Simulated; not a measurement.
# RaHgO2 (BaHgO2-type): the equilibrium volume, part 4 of 4

At what volume is RaHgO2 (BaHgO2-type) free of pressure? The cell was built by placing the elements on the sites of a structure type; the runs don't test whether it is the stable form.

DFT PBE, scalar-relativistic, plane waves, PAW. The steps go on from the part before.

## (7) The same volume again, shape and atoms relaxed

Contents of input.yaml:

```yaml
crystal:
  lattice:
    - [2.1596368011, 1.2468668884, 6.5453484151]
    - [-2.1596368011, 1.2468668884, 6.5453484151]
    - [0.0, -2.4937337769, 6.5453484151]
  atoms:
    - { symbol: Ra, position: [0.5, 0.5, 0.5] }
    - { symbol: Hg, position: [0.0, 0.0, 0.0] }
    - { symbol: O, position: [0.8991010541, 0.8991010541, 0.8991010541] }
    - { symbol: O, position: [0.1008989459, 0.1008989459, 0.1008989459] }
basis:
  ecutwfc: 600
  ecutrho_ratio: 5
kpoints:
  mp_grid: { grid: [6, 6, 6] }
hamiltonian:
  xc: pbe
scf:
  occupations: { method: gaussian, width: 0.05 }
output:
  forces: true
  stress: true
  eigenvalues: true
relax:
  f_tol: 0.01
  max_steps: 40
  cell: { stress_tol: 0.1, fix: [volume] }
```

Log:

```text
Warning: RAYON_NUM_THREADS=2 ignored (pool sized by the plan → 2); use --threads N
basis.fft_grid_basis auto: the FFT boxes are laid along the combinations [[1, 0, -1], [0, 1, -1], [0, 0, 1]] of the cell's own vectors, 4.319, 4.319 and 7.004 Å long. The dense box has 40×40×64 points. Along the cell's own vectors, as sized, it would have 64×64×64, 2.56 times as many. Of the 12 symmetry operations that the crystal satisfies within crystal.symmetry.tolerance (time reversal apart; of a slab, those that keep its plane) the dense box along the cell's own vectors carries 12, and the one as laid loses 8 of those. basis.fft_grid_basis: typed keeps the cell's own vectors: state it where this run's energies or levels are differenced outside the engine with another run's, or held beside a run that keeps those vectors.
Engine: dft, x86_64-unknown-linux-gnu
Pseudopotentials: kind: paw
Pseudopotential: Ra, paw, valence charge 20, recommended cutoff 540 eV (normal), Ra.paw
Pseudopotential: Hg, paw, valence charge 20, recommended cutoff 420 eV (normal), Hg.paw
Pseudopotential: O, paw, valence charge 6, recommended cutoff 420 eV (normal), O.paw
Functional definition: PBE
  parameter kappa = 0.804
  parameter beta = 0.06672455060314922
  exchange = pbe_x(kappa = kappa, mu = beta*pi^2/3)
  correlation = pbe_c(beta = beta)
Crystal: 4 atoms, lattice volume = 105.751 Å³
Basis set: ecut = 600 eV, 3519 PW (Γ), FFT grids on a1−a3, a2−a3, a3, exchange–correlation on 80×80×128 points (8 copies of the dense FFT grid, shifted against one another)
Bands: 32, of which v1, the nominal top of the filled ones, is band 26 counted from 1 (25 counted from 0)
Symmetry: 12 space group operations
Space group: R-3m (ITA 166), of the structure as read, at distance tolerance 4.7e-5 Å
k-points: 32 of 216
Non-local potential: Ra, projectors of the file, l = 0: 3, l = 1: 3, l = 2: 3, l = 3: 3
Non-local potential: Hg, projectors of the file, l = 0: 3, l = 1: 2, l = 2: 2, l = 3: 1
Non-local potential: O, projectors of the file, l = 0: 2, l = 1: 2, l = 2: 1
PAW form: soft (Blöchl's): semilocal exchange-correlation on the pseudo side does not see the compensation charge
PAW one-centre angular grid: Ra, 590 points (default); XC on 64 Gauss nodes
PAW one-centre angular grid: Hg, 590 points (default); XC on 64 Gauss nodes
PAW one-centre angular grid: O, 110 points (default); XC on 64 Gauss nodes
Initial density: superposition of atomic densities (chi_scale 0.1, normalization cell, long waves kept (reshape's long-wave potential 0.06 eV rms))
Initial wavefunctions: pseudopotential atomic-orbital guess
Functional: x = pbe(κ = 0.804, μ = 0.2195149727645171), c = pbe(β = 0.06672455060314922)
SCF iter   1: F=—  HF=-30312.071104 eV  |F-HF|=—  |Δ(HF+E_count)|=         —  Δρ=7.90e-2  dr2=1.27e1  ethr=3.10e-3  ⟨swp⟩=12.2  Hψ=6163  notcnv=0
preconditioner: auto → Resta (q_TF=auto, 2.424 Å⁻¹)  ε∞=4.6  [insulator: Δε(μ)=1.780 eV  Ē_g=10.796 eV  σ=0.050 eV  W_gap=1.00  n_scr=28 (ndim 8)  ℏωp=20.4 eV  f_vac=0.096  D(μ)=0.00/eV (n_scr^D=0)  ε∞_Penn≈4.6]
SCF iter   2: F=—  HF=-30308.991377 eV  |F-HF|=—  |Δ(HF+E_count)|=    3.08e0  Δρ=3.29e-2  dr2=3.18e0  ethr=3.10e-3  ⟨swp⟩=4.4  Hψ=2265  notcnv=0  defer=43
SCF iter   3: F=—  HF=-30308.129038 eV  |F-HF|=—  |Δ(HF+E_count)|=   8.62e-1  Δρ=2.56e-2  dr2=9.05e-1  ethr=3.10e-3  ⟨swp⟩=4.8  Hψ=2061  notcnv=0  defer=42
SCF iter   4: F=—  HF=-30307.850200 eV  |F-HF|=—  |Δ(HF+E_count)|=   2.79e-1  Δρ=6.01e-3  dr2=9.68e-2  ethr=1.74e-3  ⟨swp⟩=3.7  Hψ=1838  notcnv=0  defer=46
SCF iter   5: F=—  HF=-30307.831101 eV  |F-HF|=—  |Δ(HF+E_count)|=   1.91e-2  Δρ=2.57e-3  dr2=1.06e-2  ethr=1.86e-4  ⟨swp⟩=4.9  Hψ=1935  notcnv=0  defer=44
SCF iter   6: F=—  HF=-30307.835559 eV  |F-HF|=—  |Δ(HF+E_count)|=   4.46e-3  Δρ=8.62e-4  dr2=1.01e-3  ethr=2.04e-5  ⟨swp⟩=2.1  Hψ=1848  notcnv=0  defer=45
SCF iter   7: F=—  HF=-30307.836571 eV  |F-HF|=—  |Δ(HF+E_count)|=   1.01e-3  Δρ=2.06e-4  dr2=4.41e-5  ethr=1.93e-6  ⟨swp⟩=2.0  Hψ=1548  notcnv=0  defer=45
SCF iter   8: F=—  HF=-30307.836680 eV  |F-HF|=—  |Δ(HF+E_count)|=   1.09e-4  Δρ=4.66e-5  dr2=2.31e-6  ethr=8.48e-8  ⟨swp⟩=2.1  Hψ=1465  notcnv=0  defer=45
SCF iter   9: F=-30307.836688 eV  HF=-30307.836688 eV  |F-HF|=3.94e-7  |Δ(HF+E_count)|=   7.37e-6  Δρ=9.34e-6  dr2=9.72e-8  ethr=1.92e-10  ⟨swp⟩=14.0  Hψ=7571  notcnv=0
SCF 1 converged in 9 iterations: F = -30307.836688 eV  dr2 = 9.72e-8
relax step   1: F+E_penalty+E_count = -30307.83668818 eV  Δ(F+E_penalty+E_count) = +0.000e0 eV  max|allowed force component| = 1.282e-4 eV/Å  Δτ_max = 0.0000 Å  P = -0.006 GPa  Ω = 105.751 Å³  fix = [volume]  reactions: volume -0.006 GPa  (9 SCF iters, dr2 threshold 1.00e-7 eV, accepted)
Initial density: handed on by an earlier stage of this run
Initial wavefunctions: pseudopotential atomic-orbital guess (no wavefunctions were taken with the density)
iter 1 solved again at ethr=4.17e-7 eV; its pass at ethr=3.10e-3 eV (dr2=2.17e-4 eV) is discarded
SCF iter   1: F=—  HF=-30307.836708 eV  |F-HF|=—  |Δ(HF+E_count)|=         —  Δρ=9.32e-6  dr2=9.78e-8  ethr=4.17e-7  ⟨swp⟩=3.2  Hψ=7564  notcnv=0
eigensolver tolerance schedule: the retry pair's looser diagonalisation over-reported the residual by 2215.45 of it (diagonalisation noise at 0.42 of the residual, at the tolerance the schedule requests for it); recorded, not acted on — ethr = c·dr2/N_el stays at c = 1.0e-1
preconditioner: auto → Resta (q_TF=auto, 2.424 Å⁻¹)  ε∞=4.0  [insulator: Δε(μ)=2.148 eV  Ē_g=11.790 eV  σ=0.050 eV  W_gap=1.00  n_scr=28 (ndim 8)  ℏωp=20.4 eV  f_vac=0.226  D(μ)=0.00/eV (n_scr^D=0)  ε∞_Penn≈4.0]
SCF iter   2: F=—  HF=-30307.836688 eV  |F-HF|=—  |Δ(HF+E_count)|=   2.04e-5  Δρ=6.57e-6  dr2=5.07e-8  ethr=1.88e-10  ⟨swp⟩=3.2  Hψ=2505  notcnv=0
SCF iter   3: F=—  HF=-30307.836688 eV  |F-HF|=—  |Δ(HF+E_count)|=   2.15e-7  Δρ=6.97e-6  dr2=4.33e-8  ethr=9.75e-11  ⟨swp⟩=2.0  Hψ=1540  notcnv=0
SCF iter   4: F=—  HF=-30307.836688 eV  |F-HF|=—  |Δ(HF+E_count)|=   5.97e-9  Δρ=1.77e-6  dr2=1.96e-9  ethr=8.33e-11  ⟨swp⟩=2.0  Hψ=1392  notcnv=0
SCF iter   5: F=—  HF=-30307.836688 eV  |F-HF|=—  |Δ(HF+E_count)|=   1.30e-9  Δρ=1.01e-6  dr2=6.91e-10  ethr=3.77e-12  ⟨swp⟩=2.3  Hψ=1526  notcnv=0
SCF iter   6: F=-30307.836688 eV  HF=-30307.836688 eV  |F-HF|=2.91e-11  |Δ(HF+E_count)|=  3.75e-10  Δρ=1.86e-7  dr2=4.04e-11  ethr=1.00e-12  ⟨swp⟩=3.1  Hψ=4424  notcnv=0
SCF 2 converged in 6 iterations: F = -30307.836688 eV  dr2 = 4.04e-11
relax step   2: F+E_penalty+E_count = -30307.83668824 eV  Δ(F+E_penalty+E_count) = -6.211e-8 eV  max|allowed force component| = 7.330e-5 eV/Å  Δτ_max = 0.0000 Å  P = -0.006 GPa  Ω = 105.751 Å³  fix = [volume]  reactions: volume -0.006 GPa  stress off target by 1.81e-3 GPa on what of the cell is left free  SCF on the basis re-selected at this cell (its energy is not comparable with the rows above)  (6 SCF iters)
basis re-selected at this cell: Δ(F+E_penalty+E_count) = -6.211e-8 eV, ΔP = +0.000 GPa vs the last step (what re-selecting the basis moved, of the pressure what is left beyond the Pulay correction that the steps carried, after the strain that the cell walked since its last selection, with what the two solves' SCF thresholds leave and, on support functions, any second-order correction that the steps lacked; it is no measure of the basis error at this ecutwfc). This SCF's stress stands 1.81e-3 GPa from its target on what of the cell is left free (relax.cell.stress_tol is 1.00e-1 GPa) and its largest allowed force component is 7.33e-5 eV/Å (relax.f_tol is 1.00e-2 eV/Å): within both
SCF converged after 6 iterations
Free energy (F): -30307.836688 eV
Harris-Foulkes:  -30307.836688 eV  (|F-HF|=2.91e-11)
Internal energy: -30307.836688 eV  (E = F + TS)
E sigma→0 (E₀):  -30307.836688 eV
Fermi energy:    7.844586 eV
--- Per-component energies (eV) ---
  E_band       = -1111.717494
  E_kinetic    = 1276.496293
  E_local      = -7350.021673  (includes V_loc(G=0)·N_el)
  E_nonlocal   = 653.438726
  E_hartree    = 2943.245312
  E_xc         = -966.981161
  E_vxc        = -645.917373  (∫ρ·V_xc dr)
  E_paw        = -21687.033575  (= ΣΔE_a)
  E_vpaw       = -932.204443  (= ΣTr[D̂ρ^β])
  E_aug_tail   = 0.000621  (compensation charges beyond the density's cutoff)
  E_ewald      = -5176.981232
  E_smearing   = -0.000000  (= −TS)
  E_closure    = 0.000000  (closes the sum)
  Σ components = -30307.836688   (vs F -30307.836688, Δ=0.00e0)
--- Forces (eV/Å), atoms counted from 1 ---
  atom   1  Ra     0.00000000     0.00000000    -0.00000000
  atom   2  Hg     0.00000000     0.00000000     0.00000000
  atom   3  O      0.00000000    -0.00000000     0.00007330
  atom   4  O      0.00000000     0.00000000    -0.00007330
  max |Σ_I F_I| component: 4.93e-30 eV/Å
--- Stress (GPa, compression-positive) ---
       -0.006551       0.000000       0.000000
        0.000000      -0.006551      -0.000000
        0.000000      -0.000000      -0.003829
  P = ⅓ Tr σ = -0.0056 GPa (-0.056 kbar)
--- Band table (eV; the first three rows and the last of 32) ---
  k-point 0: bands = ["-107.2466", "-55.8087", "-55.6246", "-55.6246", "-54.2878", "-54.2743", "-54.2743", "-54.2504", "-54.2504", "-20.3525", "-9.7423", "-9.2701", "-1.9859", "-1.8523", "-1.8523", "0.1330", "0.6612", "0.6612", "1.0353", "1.0353", "2.7306", "4.7924", "5.8218", "5.8218", "5.8298", "5.8298", "8.9179", "13.2955", "13.4700", "13.7967", "13.7967", "14.0313"]
  k-point 1: bands = ["-107.2466", "-55.8087", "-55.6247", "-55.6246", "-54.2878", "-54.2743", "-54.2743", "-54.2504", "-54.2504", "-20.3380", "-9.7823", "-9.2503", "-2.1032", "-2.0218", "-1.9294", "0.3034", "0.6813", "0.6838", "1.0289", "1.0686", "2.9715", "4.7005", "5.5096", "5.5231", "6.0925", "6.2157", "9.3573", "12.5277", "12.7298", "13.8033", "13.8580", "14.6764"]
  k-point 2: bands = ["-107.2466", "-55.8087", "-55.6248", "-55.6247", "-54.2877", "-54.2743", "-54.2743", "-54.2504", "-54.2503", "-20.3085", "-9.8619", "-9.2111", "-2.4302", "-2.1794", "-2.0741", "0.5769", "0.7167", "0.7227", "1.0145", "1.1368", "3.5402", "4.5314", "5.0764", "5.3095", "6.5317", "6.6022", "9.8067", "11.2604", "12.1928", "13.6229", "13.8181", "14.9583"]
  k-point 31: bands = ["-107.2466", "-55.8087", "-55.6246", "-55.6246", "-54.2878", "-54.2743", "-54.2743", "-54.2504", "-54.2504", "-20.3521", "-9.8291", "-9.1730", "-2.1110", "-1.8661", "-1.8661", "0.4073", "0.7229", "0.7229", "1.0382", "1.0382", "2.8887", "4.2032", "5.0511", "5.0511", "6.6397", "6.6397", "10.2197", "10.8311", "13.3548", "13.6759", "13.6759", "14.7058"]
--- Relaxed structure (1 steps of the walk, 1 accepted, 1 SCFs on fresh bases) ---
  F+E_penalty+E_count = -30307.83668824 eV   max|allowed force component| = 7.330e-5 eV/Å   (the final SCF, on the basis selected at the relaxed cell)
  cell:  # Å, volume = 105.7511 Å³
    - [2.159636801070924, 1.246866888433454, 6.5453484151031756]
    - [-2.159636801070924, 1.246866888433454, 6.5453484151031756]
    - [0.0, -2.4937337769169075, 6.545348415093651]
  atoms:
    - { symbol: Ra, position: [0.5000000000000001, 0.5000000000000001, 0.5] }
    - { symbol: Hg, position: [0.0, 0.0, 0.0] }
    - { symbol: O, position: [0.8991010541000002, 0.8991010541000002, 0.8991010541000001] }
    - { symbol: O, position: [0.1008989459, 0.1008989459, 0.10089894589999998] }
```

It took 19 s on 2 threads of an x86-64 CPU, shared host; peak memory 0.75 GiB.

The steps of the relaxation:

| step | energy from step 1 (meV/atom) | largest force component (eV/Å) | pressure (GPa) | volume (Å³/atom) |
| --- | --- | --- | --- | --- |
| 1 | 0.0 | 0.000 | -0.01 | 26.438 |
| 2 | 0.0 | 0.000 | -0.01 | 26.438 |

Step 1 is the start. Step 2 repeats the geometry before it on a plane-wave basis chosen anew for the final cell, which leaves the energy as it was. The run keeps the 12 symmetry operations that it found, so it can't reach a distortion that breaks them.

This gives: volume 26.438 Å³/atom, pressure -0.01 GPa, gap on the mesh 2.15 eV.

## (8) The volume search in one table

| step | level | mesh | relaxed | volume (Å³/atom) | pressure (GPa) |
| --- | --- | --- | --- | --- | --- |
| 2 | PBE | 6×6×6 | nothing | 28.522 | -4.49 |
| 3 | PBE | 6×6×6 | shape, atoms | 28.522 | -2.51 |
| 4 | PBE | 6×6×6 | shape, atoms | 28.045 | -2.03 |
| 5 | PBE | 6×6×6 | shape, atoms | 26.643 | -0.30 |
| 6 | PBE | 6×6×6 | shape, atoms | 26.438 | -0.01 |
| 7 | PBE | 6×6×6 | shape, atoms | 26.438 | -0.01 |

The cell before and after:

| cell as typed | before | after | change |
| --- | --- | --- | --- |
| a (Å) | 7.306 | 7.004 | -4.1 % |
| b (Å) | 7.306 | 7.004 | -4.1 % |
| c (Å) | 7.306 | 7.004 | -4.1 % |
| α (°) | 34.92 | 35.92 | +0.99° |
| β (°) | 34.92 | 35.92 | +0.99° |
| γ (°) | 34.92 | 35.92 | +0.99° |
| volume (Å³/atom) | 28.522 | 26.438 | -7.3 % |
| shortest distance (Å) | 2.089 | 1.981 | -5.2 % |
| space group | R-3m | R-3m | same |

## (9) Summary of results

The summary covers parts 1 to 4. Changes of volume or cell count from the first structure of part 1.

```
         quantity                                                                        value
           volume                                                               26.438 Å³/atom
         pressure                                                                    -0.01 GPa
conventional cell  a = 4.319 Å, b = 4.319 Å, c = 19.636 Å, α = 90.00°, β = 90.00°, γ = 120.00°
  gap on the mesh                                                                      2.15 eV
```

What this shows: From the first run shown, the volume went from 28.52 to 26.44 Å³/atom (-7.3 %) in 6 runs, where the pressure is zero within 0.01 GPa. Relaxing shape and atoms at fixed volume gained 37 meV/atom in step 3. Spin–orbit coupling is left out, though the cell holds Ra; in elements this heavy it can shift levels and gaps by tenths of an eV.

The gaps are Kohn-Sham values of a semilocal functional, not quasiparticle or optical gaps. Such gaps usually fall short of the measured ones; spin-orbit coupling, left out here, narrows gaps with Hg, so the two errors partly cancel.
